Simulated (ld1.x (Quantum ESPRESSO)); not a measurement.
# Cu: generating and testing a TM potential

Do these settings give a usable potential? It is generated, then checked for transferability, scattering, ghosts and hardness.

The numbers are computed with ld1.x (Quantum ESPRESSO) 7.5 (PBE, scalar-relativistic, spin-unpolarised reference atom).

**1. Starting point**

The settings as typed:

```json
{
 "element": "copper (Cu, Z = 29)",
 "type": "norm-conserving Troullier–Martins (Kleinman–Bylander form)",
 "frozen core": "[Ar]",
 "valence charge": "11",
 "reference configuration": "3d10 4s0.5 4p0.5",
 "partial waves": "4p (bound): rc 3.55 bohr; 3d (bound): rc 1.45 bohr; 4f channel at 0.05 Ry: rc 2.90 bohr; 4s (bound): rc 2.40 bohr",
 "local potential": "the s channel",
 "core correction": "not asked for"
}
```

An earlier all-electron run gives the scale for the radii.

All-electron outer shells of the reference configuration (PBE, scalar-relativistic, ld1.x):

```csv
shell,level (eV),outermost node (bohr),outermost maximum (bohr)
3s,-115.85,0.29,0.61
3p,-73.30,0.26,0.62
3d,-6.18,–,0.60
4s,-5.42,0.89,2.24
4p,-1.27,0.97,3.47
```

**2. Generation**

Input file Cu.in:

```
 &input
   title='Cu', zed=29., rel=1, dft='PBE', iswitch=3,
   config='[Ar] 3d10 4s0.5 4p0.5 4f-2',
   nld=4, rlderiv=3.85, eminld=-2.0, emaxld=5.0, deld=0.02
 /
 &inputp
   pseudotype=2, tm=.true., lloc=0,
   nlcc=.false.,
   file_pseudopw='Cu.UPF', file_wfcaegen='ae.wfc', file_wfcncgen='nc.wfc', file_beta='beta', file_chi='chi'
 /
4
4P  2  1   0.50   0.00  3.55  3.55  0.0
3D  3  2  10.00   0.00  1.45  1.45  0.0
4F  4  3  -2.00   0.05  2.90  2.90  0.0
4S  1  0   0.50   0.00  2.40  2.40  0.0
 &test
   configts(1)='3d10 4s0.5 4p0.5'
 /
```

Launch:

```sh
$ ld1.x < Cu.in > Cu.out
```

What the program wrote to Cu.out (without the banner and most projector matrices):

```text
     Program LD1 v.7.5
     --------------------------- All-electron run ----------------------------

     Cu
     scalar relativistic calculation

     atomic number is 29.00
     dft =PBE   lsd =0 sic =0 latt =0  beta=0.20 tr2=1.0E-14
     Exchange-correlation= PBE
                           (   1   4   3   4   0   0   0)
     mesh =1199 r(mesh) = 100.25372 a.u. xmin = -7.00 dx = 0.01250
     1 Ry =  13.60569312 eV, c = 137.03599908

     n l     nl                  e(Ry)          e(Ha)          e(eV)
     1 0     1S 1( 2.00)      -650.6330      -325.3165     -8852.3132
     2 0     2S 1( 2.00)       -78.1687       -39.0844     -1063.5396
     2 1     2P 1( 6.00)       -67.4753       -33.7376      -918.0480
     3 0     3S 1( 2.00)        -8.5146        -4.2573      -115.8477
     3 1     3P 1( 6.00)        -5.3872        -2.6936       -73.2968
     3 2     3D 1(10.00)        -0.4542        -0.2271        -6.1794
     4 0     4S 1( 0.50)        -0.3981        -0.1991        -5.4169
     4 1     4P 1( 0.50)        -0.0934        -0.0467        -1.2705

     final scf error:  1.9E-15 reached in  34 iterations

     Etot =   -3309.553861 Ry,   -1654.776931 Ha,  -45028.774209 eV

     Ekin =    3358.784683 Ry,    1679.392342 Ha,   45698.593666 eV
     Encl =   -7966.690481 Ry,   -3983.345240 Ha, -108392.345887 eV
     Eh   =    1433.363959 Ry,     716.681979 Ha,   19501.910155 eV
     Exc  =    -135.012022 Ry,     -67.506011 Ha,   -1836.932143 eV

     normalization and overlap integrals

     s(1S/1S) =  1.000000  <r> =   0.0521  <r2> =    0.0037  r(max) =   0.0341
     s(2S/2S) =  1.000000  <r> =   0.2352  <r2> =    0.0653  r(max) =   0.1960
     s(2P/2P) =  1.000000  <r> =   0.2064  <r2> =    0.0523  r(max) =   0.1585
     s(3S/3S) =  1.000000  <r> =   0.7121  <r2> =    0.5867  r(max) =   0.6112
     s(3P/3P) =  1.000000  <r> =   0.7497  <r2> =    0.6656  r(max) =   0.6189
     s(3D/3D) =  1.000000  <r> =   1.0377  <r2> =    1.5299  r(max) =   0.6036
     s(4S/4S) =  1.000000  <r> =   2.8660  <r2> =    9.6992  r(max) =   2.2428
     s(4P/4P) =  1.000000  <r> =   4.8825  <r2> =   29.4740  r(max) =   3.4736

     ------------------------ End of All-electron run ------------------------

     --------------------- Generating NC pseudopotential ---------------------

      Generating local pot.: lloc=0, matching radius rcloc =   2.4000

      Wfc   4P  rcut= 3.517  Using Troullier-Martins method

      Wfc   3D  rcut= 1.466  Using Troullier-Martins method

      Wfc   4F  rcut= 2.880  Using Troullier-Martins method

     ------------------- End of pseudopotential generation -------------------

     [... the all-electron block is printed once more ...]


     Computing logarithmic derivative in   3.86311
     Computing logarithmic derivative in   3.86311
     Computing the partial wave expansion
       no projector for channel:   0
     R is outside the sphere for l=    1 j= 0.00
     R is outside the sphere for l=    2 j= 0.00
     R is outside the sphere for l=    3 j= 0.00

     ---------------------- Testing the pseudopotential ----------------------

     Cu
     scalar relativistic calculation

     atomic number is 29.00   valence charge is 11.00
     dft =PBE   lsd =0 sic =0 latt =0  beta=0.20 tr2=1.0E-14
     mesh =1199 r(mesh) = 100.25372 xmin = -7.00 dx = 0.01250

     n l     nl             e AE (Ry)        e PS (Ry)    De AE-PS (Ry)
     3 2     3D   1(10.00)       -0.45418       -0.45418        0.00000
     1 0     4S   1( 0.50)       -0.39813       -0.39813        0.00000
     2 1     4P   1( 0.50)       -0.09338       -0.09338        0.00000

     eps = 9.9E-15  iter = 23

     Etot =   -3309.553861 Ry,   -1654.776931 Ha,  -45028.774209 eV
     Etotps =   -95.059448 Ry,     -47.529724 Ha,   -1293.349679 eV

     Ekin =     134.706890 Ry,      67.353445 Ha,    1832.780610 eV
     Encl =    -163.099356 Ry,     -81.549678 Ha,   -2219.079790 eV
     Ehrt =      94.807780 Ry,      47.403890 Ha,    1289.925566 eV
     Ecxc =     -15.359049 Ry,      -7.679524 Ha,    -208.970507 eV
     Epseu=    -146.115713 Ry,     -73.057857 Ha,   -1988.005557 eV

     ---------------------- End of pseudopotential test ----------------------
```

It took 1.2 s on 1 thread of Neoverse-V2, shared host. This counts the later configuration tests of the new file too.

All-electron and pseudo partial waves u(r) = r·R(r), from the program's wave files:

```
r (bohr)    4s AE   4s PS   3d AE   3d PS
   0.178   0.1512  0.0330  0.3188  0.0807
   0.355  -0.1292  0.0682  0.7763  0.4696
   0.533  -0.2603  0.1086  0.9619  0.9359
   0.710  -0.1724  0.1563  0.9534  1.0925
   0.888   0.0006  0.2141  0.8664  0.9696
   1.065   0.1767  0.2822  0.7613  0.7930
   1.243   0.3269  0.3596  0.6599  0.6627
   1.420   0.4422  0.4397  0.5703  0.5703
   1.598   0.5258  0.5143  0.4924  0.4924
   1.775   0.5812  0.5732  0.4263  0.4263
   1.953   0.6142  0.6114  0.3696  0.3696
   2.130   0.6292  0.6288  0.3215  0.3215
   2.308   0.6304  0.6304  0.2800  0.2800
   2.485   0.6211  0.6211  0.2446  0.2446
   2.662   0.6041  0.6041  0.2141  0.2141
   2.840   0.5815  0.5815  0.1875  0.1875
   3.018   0.5550  0.5550  0.1644  0.1644
   3.195   0.5262  0.5262  0.1445  0.1445
   3.373   0.4959  0.4959  0.1270  0.1270
   3.550   0.4653  0.4653  0.1119  0.1119
   3.728   0.4346  0.4346  0.0985  0.0985
   3.905   0.4046  0.4046  0.0869  0.0869
   4.083   0.3753  0.3753  0.0766  0.0766
   4.260   0.3474  0.3474  0.0677  0.0677
   4.438   0.3207  0.3207  0.0598  0.0598
   4.615   0.2955  0.2955  0.0529  0.0529
```

**3. Transferability test**

Input file Cu.test.in:

```
 &input
   title='Cu', zed=29., rel=1, dft='PBE', iswitch=2,
   config='[Ar] 3d10 4s0.5 4p0.5 4f-2'
 /
 &test
   file_pseudo='Cu.UPF', nconf=8,
   configts(1)='3d10 4s0.5 4p0.5',
   configts(2)='3d10 4s1 4p0',
   configts(3)='3d10 4s0 4p0',
   configts(4)='3d9 4s0 4p0',
   configts(5)='3d9 4s1 4p0',
   configts(6)='3d10 4s0 4p1',
   configts(7)='3d9 4s2 4p0',
   configts(8)='3d10 4s0.5 4p0'
 /
```

Launch:

```sh
$ ld1.x < Cu.test.in > Cu.test.out
```

Cu.test.out, the pseudopotential blocks:

```text
     ---------------------- Testing the pseudopotential ----------------------

     Cu
     scalar relativistic calculation

     atomic number is 29.00   valence charge is 11.00
     dft =PBE   lsd =0 sic =0 latt =0  beta=0.20 tr2=1.0E-14
     mesh =1199 r(mesh) = 100.25372 xmin = -7.00 dx = 0.01250

     n l     nl             e AE (Ry)        e PS (Ry)    De AE-PS (Ry)
     3 2     3D   1(10.00)       -0.45418       -0.45418        0.00000
     1 0     4S   1( 0.50)       -0.39813       -0.39813        0.00000
     2 1     4P   1( 0.50)       -0.09338       -0.09338        0.00000

     eps = 3.4E-16  iter = 22

     Etot =   -3309.553861 Ry,   -1654.776931 Ha,  -45028.774209 eV
     Etotps =   -95.059448 Ry,     -47.529724 Ha,   -1293.349678 eV

     Ekin =     134.706890 Ry,      67.353445 Ha,    1832.780610 eV
     Encl =    -163.099356 Ry,     -81.549678 Ha,   -2219.079790 eV
     Ehrt =      94.807780 Ry,      47.403890 Ha,    1289.925566 eV
     Ecxc =     -15.359049 Ry,      -7.679524 Ha,    -208.970507 eV
     Epseu=    -146.115713 Ry,     -73.057857 Ha,   -1988.005557 eV

     ---------------------- End of pseudopotential test ----------------------

     ---------------------- Testing the pseudopotential ----------------------

     Cu
     [...]
     n l     nl             e AE (Ry)        e PS (Ry)    De AE-PS (Ry)
     3 2     3D   1(10.00)       -0.37027       -0.37147        0.00120
     1 0     4S   1( 1.00)       -0.33878       -0.33906        0.00028
     2 1     4P   1( 0.00)       -0.05121       -0.05116       -0.00005

     eps = 7.2E-15  iter = 20

     Etot =   -3309.701531 Ry,   -1654.850765 Ha,  -45030.783357 eV
     Etotps =   -95.207230 Ry,     -47.603615 Ha,   -1295.360359 eV
     dEtot_ae =      -0.147670 Ry
     dEtot_ps =      -0.147782 Ry,   Delta E=       0.000113 Ry

     [...]
     ---------------------- End of pseudopotential test ----------------------

     ---------------------- Testing the pseudopotential ----------------------

     Cu
     [...]
     n l     nl             e AE (Ry)        e PS (Ry)    De AE-PS (Ry)
     3 2     3D   1(10.00)       -1.00387       -0.99970       -0.00417
     1 0     4S   1( 0.00)       -0.87409       -0.87292       -0.00117
     2 1     4P   1( 0.00)       -0.48142       -0.48126       -0.00016

     eps = 2.6E-16  iter = 10

     Etot =   -3309.102669 Ry,   -1654.551334 Ha,  -45022.635421 eV
     Etotps =   -94.608443 Ry,     -47.304222 Ha,   -1287.213448 eV
     dEtot_ae =       0.451193 Ry
     dEtot_ps =       0.451005 Ry,   Delta E=       0.000188 Ry

     [...]
     ---------------------- End of pseudopotential test ----------------------

     ---------------------- Testing the pseudopotential ----------------------

     Cu
     [...]
     n l     nl             e AE (Ry)        e PS (Ry)    De AE-PS (Ry)
     3 2     3D   1( 9.00)       -2.17762       -2.21347        0.03585  !
     1 0     4S   1( 0.00)       -1.64243       -1.64069       -0.00174
     2 1     4P   1( 0.00)       -1.12816       -1.12402       -0.00414

     eps = 2.1E-17  iter =  9

     Etot =   -3307.534761 Ry,   -1653.767381 Ha,  -45001.302955 eV
     Etotps =   -93.028119 Ry,     -46.514059 Ha,   -1265.712033 eV
     dEtot_ae =       2.019100 Ry
     dEtot_ps =       2.031329 Ry,   Delta E=      -0.012230 Ry

     [...]
     ---------------------- End of pseudopotential test ----------------------

     ---------------------- Testing the pseudopotential ----------------------

     Cu
     [...]
     n l     nl             e AE (Ry)        e PS (Ry)    De AE-PS (Ry)
     3 2     3D   1( 9.00)       -1.38593       -1.41739        0.03146  !
     1 0     4S   1( 1.00)       -0.99920       -0.99773       -0.00146
     2 1     4P   1( 0.00)       -0.56486       -0.56208       -0.00278

     eps = 5.3E-15  iter = 19

     Etot =   -3308.850568 Ry,   -1654.425284 Ha,  -45019.205425 eV
     Etotps =   -94.342466 Ry,     -47.171233 Ha,   -1283.594644 eV
     dEtot_ae =       0.703293 Ry
     dEtot_ps =       0.716982 Ry,   Delta E=      -0.013689 Ry

     [...]
     ---------------------- End of pseudopotential test ----------------------

     ---------------------- Testing the pseudopotential ----------------------

     Cu
     [...]
     n l     nl             e AE (Ry)        e PS (Ry)    De AE-PS (Ry)
     3 2     3D   1(10.00)       -0.52571       -0.52454       -0.00117
     1 0     4S   1( 0.00)       -0.44612       -0.44560       -0.00053
     2 1     4P   1( 1.00)       -0.12603       -0.12601       -0.00002

     eps = 6.4E-15  iter = 10

     Etot =   -3309.397502 Ry,   -1654.698751 Ha,  -45026.646835 eV
     Etotps =   -94.903188 Ry,     -47.451594 Ha,   -1291.223651 eV
     dEtot_ae =       0.156359 Ry
     dEtot_ps =       0.156260 Ry,   Delta E=       0.000099 Ry

     [...]
     ---------------------- End of pseudopotential test ----------------------

     ---------------------- Testing the pseudopotential ----------------------

     Cu
     [...]
     n l     nl             e AE (Ry)        e PS (Ry)    De AE-PS (Ry)
     3 2     3D   1( 9.00)       -0.69958       -0.73050        0.03091  !
     1 0     4S   1( 2.00)       -0.42717       -0.42562       -0.00155
     2 1     4P   1( 0.00)       -0.08609       -0.08423       -0.00186

     eps = 3.9E-15  iter = 18

     Etot =   -3309.556741 Ry,   -1654.778371 Ha,  -45028.813395 eV
     Etotps =   -95.047201 Ry,     -47.523601 Ha,   -1293.183054 eV
     dEtot_ae =      -0.002880 Ry
     dEtot_ps =       0.012247 Ry,   Delta E=      -0.015127 Ry

     [...]
     ---------------------- End of pseudopotential test ----------------------

     ---------------------- Testing the pseudopotential ----------------------

     Cu
     [...]
     n l     nl             e AE (Ry)        e PS (Ry)    De AE-PS (Ry)
     3 2     3D   1(10.00)       -0.67108       -0.66997       -0.00111
     1 0     4S   1( 0.50)       -0.59517       -0.59518        0.00001
     2 1     4P   1( 0.00)       -0.25132       -0.25138        0.00006

     eps = 5.6E-15  iter = 17

     Etot =   -3309.469123 Ry,   -1654.734561 Ha,  -45027.621283 eV
     Etotps =   -94.974694 Ry,     -47.487347 Ha,   -1292.196539 eV
     dEtot_ae =       0.084739 Ry
     dEtot_ps =       0.084754 Ry,   Delta E=      -0.000016 Ry

     [...]
     ---------------------- End of pseudopotential test ----------------------
```

Excitation and ionisation energies from 3d10 4s0.5 4p0.5, with the error of the potential.

| valence configuration | charge | ΔE all-electron (eV) | error AE − PS (meV) |
| --- | --- | --- | --- |
| 3d10 4s1 4p0 | 0 | -2.009 | +1.5 |
| 3d10 4s0 4p0 | +1 | 6.139 | +2.6 |
| 3d9 4s0 4p0 | +2 | 27.471 | -166 |
| 3d9 4s1 4p0 | +1 | 9.569 | -186 |
| 3d10 4s0 4p1 | 0 | 2.127 | +1.3 |
| 3d9 4s2 4p0 | 0 | -0.039 | -206 |
| 3d10 4s0.5 4p0 | +0.5 | 1.153 | -0.2 |

**4. Does it scatter like the atom?**

Taken from the files of the generation run. The phase is arctan(r·u′/u) with u = r·R, unwrapped, with energies in Ry. A pole is an energy at which the radial function vanishes at the test radius. The pseudo phase is shifted by a multiple of π to meet the all-electron one at the reference energy. Levels narrower than the energy grid can be missing from the poles. The last column is the largest difference on the grid between −1 and +1 Ry.

```tsv
channel	radius (bohr)	reference (Ry)	poles AE	poles PS	window around the reference with phases within 0.05 rad (Ry)	largest difference near zero (rad)
s	3.86	-0.40	-0.11, 2.86	-0.11, 2.61	below 0.9	0.055
p	3.86	-0.09	0.51, 3.58	0.51, 3.66	below 1.7	0.002
d	3.86	-0.45	-0.44, 1.63, 4.91	-0.44, 1.76	below 0.4	0.121
f	3.86	0.05	2.42	2.42	below 3.7	0.000
```

Phases (rad) along the scan:

```
E (Ry)    d AE    d PS    p AE    p PS
 -2.00   1.394   1.394   1.377   1.377
 -1.52   1.370   1.370   1.344   1.344
 -1.04   1.331   1.331   1.284   1.284
 -0.56   1.217   1.218   1.125   1.124
 -0.08  -1.962  -1.958  -0.279  -0.279
  0.40  -2.497  -2.455  -1.511  -1.512
  0.88  -4.257  -4.191  -1.711  -1.714
  1.36  -4.630  -4.599  -1.949  -1.959
  1.84  -4.763  -4.729  -3.312  -3.370
  2.32  -4.889  -4.823  -4.421  -4.423
  2.80  -5.227  -4.959  -4.602  -4.598
  3.28  -7.214  -5.463  -4.679  -4.673
  3.76  -7.669  -7.313  -4.731  -4.721
  4.24  -7.779  -7.659  -4.780  -4.762
  4.72  -7.836  -7.760  -4.844  -4.807
```

**5. Cutoff and ghost test in a Bessel basis**

This step uses the generator's waves and projectors in a separate script. Basis: spherical Bessel functions vanishing at 20 bohr, q² up to the cutoff; potential fixed at the reference.

All-electron valence levels (Ry): 4p -0.0934, 3d -0.4542, 4s -0.3981. The lowest levels of each channel (Ry) by cutoff; the last column sums, over occupied levels, occupation times the distance from the level at 400 Ry. A positive value at high cutoff is not a bound level.

```
cutoff (Ry)     p #1     d #1    f #1     s #1  Σ f·Δε (mRy)
          8  -0.0933   0.0335  0.0863  -0.3950        4878.7
         15  -0.0933   0.0335  0.0863  -0.3964        4877.9
         25  -0.0933   0.0335  0.0863  -0.3980        4876.9
         40  -0.0933   0.0333  0.0863  -0.3981        4874.4
         55  -0.0933   0.0313  0.0863  -0.3981        4854.5
         70  -0.0933  -0.2123  0.0863  -0.3981        2418.5
        100  -0.0933  -0.4391  0.0863  -0.3981         151.0
        140  -0.0933  -0.4538  0.0863  -0.3981           4.1
        200  -0.0933  -0.4540  0.0863  -0.3981           1.7
        230  -0.0933  -0.4541  0.0863  -0.3981           0.5
        300  -0.0933  -0.4542  0.0863  -0.3981           0.0
        400  -0.0933  -0.4542  0.0863  -0.3981           0.0
```

The sum stays within 10 mRy from 140 Ry and within 1 mRy from 230 Ry. The sum leaves out empty levels, which can need more. Ghost test: no level below the all-electron spectrum of its channel (p, d, f, s tested).

**6. Outcome**

| quantity | value |
| --- | --- |
| cutoffs for 10 and 1 mRy, occupied levels | 140 Ry and 230 Ry |
| bound ghosts | none found |
| largest test error (AE − PS) | -206 meV, for 3d9 4s2 4p0 |
| largest phase difference near zero energy, channels read | 0.121 rad |

What this shows: By total energies transferability is poor: the largest error is 206 meV on 0.0 eV, for 3d9 4s2 4p0. It counts as very hard, with 140 Ry needed at the looser tolerance. The slowest occupied level is 3d: taken alone it needs 140 Ry to come within 1 mRy, against 18 Ry for 4s. The Bessel-basis test finds no level below the valence levels. Near zero energy the largest phase difference among the channels read is 0.12 rad, in the d channel. All of this concerns the isolated atom, not yet a solid.
